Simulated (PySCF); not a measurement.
# MoSF₄− (doublet): EPR parameters

Wanted: EPR parameters for MoSF₄− (doublet) (`[F][Mo-]([F])([F])([F])=[S]`).

Programs: PySCF 2.14.0, with routines of our own; each step states its level. All values are computed. Atoms count from 0.

### Step 1. The starting structure

6 atoms, charge -1, multiplicity 2; geometry from: GFN2-xTB.

### Step 2. Geometry optimisation at PBE0-D3(BJ)/def2-SVP

Job settings and geometry (Å):

```
{"job": {"xc": "PBE0", "basis": "def2-SVP", "d3": "d3bj", "grid": 1, "maxiter": 30, "shake": 0.03, "kind": "geom"}, "charge": -1, "multiplicity": 2}
Mo     0.060780    -0.076910     0.050660
S     -0.011580    -0.021830     2.183870
F      1.758490     0.007400    -0.586500
F      0.086050     1.828740    -0.561060
F     -1.828890    -0.029220    -0.585330
F     -0.001710    -1.804190    -0.570930
```

Run with:

```
$ OMP_NUM_THREADS=1 python heavy_run.py task.json out
```

This one command runs all jobs of the session in turn.

Output:

```text
step   0  E = -865.09293266  max force = 0.077596
step   1  E = -865.10570350  max force = 0.014973
step   2  E = -865.10624981  max force = 0.003371
step   3  E = -865.10631312  max force = 0.000650
step   4  E = -865.10631510  max force = 0.000109
optimisation converged
```

It took 78 s on 1 thread of Arm Neoverse V2, shared host; peak memory 0.45 GiB.

Relaxation path:

```csv
step,energy from step 0 (eV),largest force component (eV/Å)
0,0.0000,3.9901
1,-0.3475,0.7699
2,-0.3624,0.1733
3,-0.3641,0.0334
4,-0.3642,0.0056
```

Distances of close pairs at the start and the end, largest changes first:

```csv
bond,before (Å),after (Å),change (Å)
Mo0–F3,2.002,1.897,-0.104
Mo0–F4,1.994,1.897,-0.097
Mo0–F2,1.815,1.897,+0.082
Mo0–F5,1.837,1.897,+0.060
Mo0–S1,2.135,2.119,-0.016
```

The end geometry stands in the next job.

```csv
at the end point,value
point group (found at 0.08 Å tolerance),C4v
"rotational constants (GHz, main isotopes)","2.063, 1.729, 1.728"
⟨S²⟩,0.760
```

### Step 3. EPR parameters: PBE0/pcH-1 Mo:dyall-v2z S:us-pcH-1, spin–orbit

Job settings and geometry (Å):

```
{"job": {"kind": "hepr", "xc": "PBE0", "basis": {"default": "pcH-1", "Mo": "dyall-v2z", "S": "us-pcH-1"}, "rel": "so"}, "charge": -1, "multiplicity": 2}
Mo     0.010112    -0.015725     0.043860
S      0.004644    -0.023750     2.162941
F      1.808034    -0.017086    -0.561682
F      0.014974     1.781127    -0.565111
F     -1.783959    -0.011935    -0.573317
F      0.009335    -1.808641    -0.575980
```

With the program's defaults for keys left out, this is: PBE0/pcH-1 Mo:dyall-v2z S:us-pcH-1 EPR parameters from three collinear SCF solutions, X2C with spin-orbit coupling, screened-nuclear two-electron part, Gaussian nuclei, gas phase.

Output:

```text
spin-free SCF
start: lowest of 5 solutions in x2c-SVPall, at 0.0000 0.0000 0.0000 0.0000 0.0000 Eh above it
final grid: 72568 points
cycle   1  E = -4847.0085547654  dE = -7.484e-01  |g| = 6.283e-01  |ddm| = 7.379e-01
cycle   2  E = -4847.0037970704  dE =  4.758e-03  |g| = 1.638e-01  |ddm| = 1.120e-01
cycle   3  E = -4846.9539406846  dE =  4.986e-02  |g| = 3.881e-01  |ddm| = 3.086e-01
cycle   4  E = -4847.0076791652  dE = -5.374e-02  |g| = 6.761e-02  |ddm| = 2.733e-01
cycle   5  E = -4847.0099208216  dE = -2.242e-03  |g| = 1.625e-02  |ddm| = 5.774e-02
cycle   6  E = -4847.0100308830  dE = -1.101e-04  |g| = 3.825e-03  |ddm| = 1.056e-02
cycle   7  E = -4847.0100357281  dE = -4.845e-06  |g| = 6.898e-04  |ddm| = 1.668e-03
cycle   8  E = -4847.0100359103  dE = -1.823e-07  |g| = 9.666e-05  |ddm| = 5.735e-04
cycle   9  E = -4847.0100359217  dE = -1.142e-08  |g| = 4.140e-05  |ddm| = 1.839e-04
cycle  10  E = -4847.0100359275  dE = -5.718e-09  |g| = 2.429e-05  |ddm| = 1.491e-04
converged SCF energy = -4847.0100359275
two-component SCF, magnetisation along principal axis 1
cycle   1  E = -4846.7930266004  dE = -4.847e+03  |FDS-SDF| = 4.837e+01
cycle   2  E = -4847.2724135638  dE = -4.794e-01  |FDS-SDF| = 1.790e-01
cycle   3  E = -4847.2726832095  dE = -2.696e-04  |FDS-SDF| = 7.138e-03
cycle   4  E = -4847.2727202114  dE = -3.700e-05  |FDS-SDF| = 5.277e-03
cycle   5  E = -4847.2727322976  dE = -1.209e-05  |FDS-SDF| = 3.929e-03
cycle   6  E = -4847.2727466178  dE = -1.432e-05  |FDS-SDF| = 2.436e-03
cycle   7  E = -4847.2727603668  dE = -1.375e-05  |FDS-SDF| = 1.097e-03
cycle   8  E = -4847.2727657481  dE = -5.381e-06  |FDS-SDF| = 7.527e-04
cycle   9  E = -4847.2727670860  dE = -1.338e-06  |FDS-SDF| = 5.177e-04
cycle  10  E = -4847.2727681034  dE = -1.017e-06  |FDS-SDF| = 1.780e-04
cycle  11  E = -4847.2727681980  dE = -9.467e-08  |FDS-SDF| = 9.393e-05
cycle  12  E = -4847.2727682222  dE = -2.414e-08  |FDS-SDF| = 3.522e-05
converged, E = -4847.2727682222
two-component SCF, magnetisation along principal axis 2
cycle   1  E = -4846.7930266004  dE = -4.847e+03  |FDS-SDF| = 4.837e+01
cycle   2  E = -4847.2724132349  dE = -4.794e-01  |FDS-SDF| = 1.790e-01
cycle   3  E = -4847.2726826537  dE = -2.694e-04  |FDS-SDF| = 7.131e-03
cycle   4  E = -4847.2727200863  dE = -3.743e-05  |FDS-SDF| = 5.280e-03
cycle   5  E = -4847.2727326330  dE = -1.255e-05  |FDS-SDF| = 3.940e-03
cycle   6  E = -4847.2727477142  dE = -1.508e-05  |FDS-SDF| = 2.466e-03
cycle   7  E = -4847.2727631257  dE = -1.541e-05  |FDS-SDF| = 1.197e-03
cycle   8  E = -4847.2727702495  dE = -7.124e-06  |FDS-SDF| = 8.428e-04
cycle   9  E = -4847.2727723023  dE = -2.053e-06  |FDS-SDF| = 6.017e-04
cycle  10  E = -4847.2727739441  dE = -1.642e-06  |FDS-SDF| = 2.110e-04
cycle  11  E = -4847.2727740990  dE = -1.549e-07  |FDS-SDF| = 1.188e-04
cycle  12  E = -4847.2727741477  dE = -4.872e-08  |FDS-SDF| = 5.878e-05
cycle  13  E = -4847.2727741587  dE = -1.096e-08  |FDS-SDF| = 4.478e-05
converged, E = -4847.2727741587
two-component SCF, magnetisation along principal axis 3
cycle   1  E = -4846.7930266004  dE = -4.847e+03  |FDS-SDF| = 4.837e+01
cycle   2  E = -4847.2724132368  dE = -4.794e-01  |FDS-SDF| = 1.790e-01
cycle   3  E = -4847.2726826537  dE = -2.694e-04  |FDS-SDF| = 7.131e-03
cycle   4  E = -4847.2727200812  dE = -3.743e-05  |FDS-SDF| = 5.280e-03
cycle   5  E = -4847.2727326239  dE = -1.254e-05  |FDS-SDF| = 3.940e-03
cycle   6  E = -4847.2727476983  dE = -1.507e-05  |FDS-SDF| = 2.465e-03
cycle   7  E = -4847.2727630958  dE = -1.540e-05  |FDS-SDF| = 1.196e-03
cycle   8  E = -4847.2727702018  dE = -7.106e-06  |FDS-SDF| = 8.418e-04
cycle   9  E = -4847.2727722463  dE = -2.044e-06  |FDS-SDF| = 6.007e-04
cycle  10  E = -4847.2727738755  dE = -1.629e-06  |FDS-SDF| = 2.097e-04
cycle  11  E = -4847.2727740275  dE = -1.520e-07  |FDS-SDF| = 1.175e-04
cycle  12  E = -4847.2727740744  dE = -4.698e-08  |FDS-SDF| = 5.779e-05
cycle  13  E = -4847.2727740846  dE = -1.019e-08  |FDS-SDF| = 4.423e-05
converged, E = -4847.2727740846

g tensor 1.88900 1.88946 1.90072   isotropic 1.89306

Hyperfine (MHz)
atom isotope      a_iso        A1        A2        A3
  0   95Mo      156.94     112.94     113.03     244.84
  1    33S       -3.00      -5.76      -5.73       2.48
  2    19F       36.16     -94.93     -12.01     215.41
  3    19F       36.21     -94.56     -11.82     215.01
  4    19F       36.17     -94.86     -12.02     215.37
  5    19F       36.14     -94.54     -11.78     214.73

Field gradients (au) and densities at the nuclei (bohr^-3)
atom        Vxx        Vyy        Vzz        centre      nuclear mean
  0 Mo    -1.4671    -1.4753     2.9424      89400.528      87980.614
  1 S     -0.0054    -0.0061     0.0116       2912.259       2909.625
  2 F     -0.1220    -0.9287     1.0507        451.561        451.541
  3 F     -0.1218    -0.9294     1.0512        451.561        451.542
  4 F     -0.1217    -0.9285     1.0502        451.561        451.541
  5 F     -0.1218    -0.9304     1.0522        451.562        451.542
without picture change
  0 Mo                           3.0780                    173380.079
```

Run time: 6.6 min. Hardware: 1 thread of Arm Neoverse V2, shared host; peak memory 1.2 GiB.

In short:

```csv
quantity,value
g(iso),1.8931
```

Mulliken spin populations:

```csv
atom,value (e)
Mo0,1.05
S1,-0.15
F2,0.03
F3,0.03
F4,0.03
F5,0.03
```

The fields below are evaluated on a grid from the run's orbitals.

ELF in a plane through or near 4 of the atoms.

Ten even steps from '0' (0.00) to '9' (0.86):
```
0000000000000000000000000000
0000000000000000000000000000
0000000000000000000000000000
0000000000012322000000000000
0000000002478987310000000000
0000000013798599510000000000
0000000002696389200121000000
0000001100148974014764200000
0000124763111222169997420000
0000258999625885397659631000
0001369567935885269998520000
0000258999612222114675210000
0000124774104788410011000000
0000001210039826962000000000
0000000000159958963100000000
0000000000137899742000000000
0000000000002232110000000000
0000000000000000000000000000
0000000000000000000000000000
0000000000000000000000000000
```
The map spans 8.8 Å across and 8.8 Å up, centred on the molecule. Atoms in the plane (x, y in Å): F2 (1.8, 0.2), F3 (0.2, -1.8), F4 (-1.8, -0.2), F5 (-0.2, 1.8).

log10 of the density (e/Å³) in the same plane.

Ten even steps from ' ' (-4.0) to '@' (3.1):
```
                                                        
                                                        
                    ....::::::....                      
                ..::::----------::....                  
              ..::--====++++++==----::..                
              ::----==++**##**++==--::::::....          
          ....::--====++##@@**++==----------::..        
      ....::------====++++**++++============--::..      
      ::::--============++++++++==++******++==--::      
    ..::--==++******++++++****++++****@@##++==--::..    
    ..::--==++##@@****++++****++++++******++==--::..    
    ..::--==++******++==++++++++======++====--::::      
      ..::--============++++**++++====------::....      
        ..::----------==++**%%##++====--::....          
          ....::::::--==++**##**++==----::              
                ..::----==++++++====--::..              
                  ....::----------::::..                
                      ....::::::....                    
                                                        
                                                        
```
The map spans 8.8 Å across and 8.8 Å up, centred on the molecule. Atoms in the plane (x, y in Å): F2 (1.8, 0.2), F3 (0.2, -1.8), F4 (-1.8, -0.2), F5 (-0.2, 1.8).

On the surface of density 0.002 e/bohr³ the electrostatic potential runs from -5.36 V near F5 to -2.93 V near Mo0.

The spin density lies nearest to Mo0 69 %; S1 10 % (beta excess).

### Step 4. EPR parameters: PBE0/pcH-1 Mo:dyall-v2z S:us-pcH-1, spin-free

Job settings and geometry (Å):

```
{"job": {"kind": "hepr", "xc": "PBE0", "basis": {"default": "pcH-1", "Mo": "dyall-v2z", "S": "us-pcH-1"}, "rel": "sf"}, "charge": -1, "multiplicity": 2}
Mo     0.010112    -0.015725     0.043860
S      0.004644    -0.023750     2.162941
F      1.808034    -0.017086    -0.561682
F      0.014974     1.781127    -0.565111
F     -1.783959    -0.011935    -0.573317
F      0.009335    -1.808641    -0.575980
```

Level: PBE0/pcH-1 Mo:dyall-v2z S:us-pcH-1 EPR parameters from three collinear SCF solutions, X2C without spin-orbit coupling, Gaussian nuclei, gas phase.

Output:

```text
spin-free SCF
start: lowest of 5 solutions in x2c-SVPall, at 0.0000 0.0000 0.0000 0.0000 0.0000 Eh above it
final grid: 72568 points
cycle   1  E = -4847.0085547654  dE = -7.484e-01  |g| = 6.283e-01  |ddm| = 7.379e-01
cycle   2  E = -4847.0037970704  dE =  4.758e-03  |g| = 1.638e-01  |ddm| = 1.120e-01
cycle   3  E = -4846.9539406846  dE =  4.986e-02  |g| = 3.881e-01  |ddm| = 3.086e-01
cycle   4  E = -4847.0076791652  dE = -5.374e-02  |g| = 6.761e-02  |ddm| = 2.733e-01
cycle   5  E = -4847.0099208216  dE = -2.242e-03  |g| = 1.625e-02  |ddm| = 5.774e-02
cycle   6  E = -4847.0100308830  dE = -1.101e-04  |g| = 3.825e-03  |ddm| = 1.056e-02
cycle   7  E = -4847.0100357281  dE = -4.845e-06  |g| = 6.898e-04  |ddm| = 1.668e-03
cycle   8  E = -4847.0100359103  dE = -1.823e-07  |g| = 9.666e-05  |ddm| = 5.735e-04
cycle   9  E = -4847.0100359217  dE = -1.142e-08  |g| = 4.140e-05  |ddm| = 1.839e-04
cycle  10  E = -4847.0100359275  dE = -5.718e-09  |g| = 2.429e-05  |ddm| = 1.491e-04
converged SCF energy = -4847.0100359275
two-component SCF, magnetisation along principal axis 1
cycle   1  E = -4847.0100359268  dE = -4.847e+03  |FDS-SDF| = 3.435e-05
cycle   2  E = -4847.0100359277  dE = -9.086e-10  |FDS-SDF| = 4.146e-05
converged, E = -4847.0100359277
two-component SCF, magnetisation along principal axis 2
cycle   1  E = -4847.0100359269  dE = -4.847e+03  |FDS-SDF| = 3.435e-05
cycle   2  E = -4847.0100359278  dE = -9.250e-10  |FDS-SDF| = 4.146e-05
converged, E = -4847.0100359278
two-component SCF, magnetisation along principal axis 3
cycle   1  E = -4847.0100359269  dE = -4.847e+03  |FDS-SDF| = 3.435e-05
cycle   2  E = -4847.0100359279  dE = -1.012e-09  |FDS-SDF| = 4.146e-05
converged, E = -4847.0100359279

g tensor 2.00226 2.00226 2.00255   isotropic 2.00236

Hyperfine (MHz)
atom isotope      a_iso        A1        A2        A3
  0   95Mo      132.81      95.70      95.73     206.99
  1    33S       -2.48      -4.86      -4.83       2.26
  2    19F       33.85     -73.23     -47.10     221.89
  3    19F       33.82     -73.09     -46.98     221.53
  4    19F       33.87     -73.16     -47.07     221.84
  5    19F       33.74     -73.09     -46.94     221.25

Field gradients (au) and densities at the nuclei (bohr^-3)
atom        Vxx        Vyy        Vzz        centre      nuclear mean
  0 Mo    -1.4707    -1.4790     2.9497      89380.927      87960.992
  1 S     -0.0039    -0.0046     0.0085       2912.268       2909.633
  2 F     -0.1210    -0.9304     1.0514        451.561        451.541
  3 F     -0.1207    -0.9311     1.0518        451.561        451.541
  4 F     -0.1206    -0.9302     1.0509        451.561        451.541
  5 F     -0.1208    -0.9320     1.0528        451.561        451.542
without picture change
  0 Mo                           3.0861                    173382.917
```

Wall time 2.4 min (1 thread of Arm Neoverse V2, shared host); peak memory 1.1 GiB.

In short:

```csv
quantity,value
g(iso),2.0024
```

### Step 5. What came out

| quantity | value |
| --- | --- |
| point group | C4v |
| rotational constants (main isotopes) | 2.06, 1.73, 1.73 GHz |
| g(iso) (step 3, PBE0/pcH-1 Mo:dyall-v2z S:us-pcH-1, spin–orbit) | 1.8931 |
| a(iso) (step 3, PBE0/pcH-1 Mo:dyall-v2z S:us-pcH-1, spin–orbit) | 95Mo Mo0 156.9, 19F F3 36.2, 19F F4 36.2 MHz |
| g(iso) (step 4, PBE0/pcH-1 Mo:dyall-v2z S:us-pcH-1, spin-free) | 2.0024 |
| a(iso) (step 4, PBE0/pcH-1 Mo:dyall-v2z S:us-pcH-1, spin-free) | 95Mo Mo0 132.8, 19F F4 33.9, 19F F2 33.9 MHz |

The start was shaken at random, so part of the energy gained undoes that. Over 4 steps the energy fell by 0.364 eV; of the close pairs, Mo0–F3 changed most, 2.002 to 1.897 Å. No frequency check was run at this level, so the end point may be a saddle. Without spin-orbit coupling g stays near the free electron's, so those rows hold no g shift.
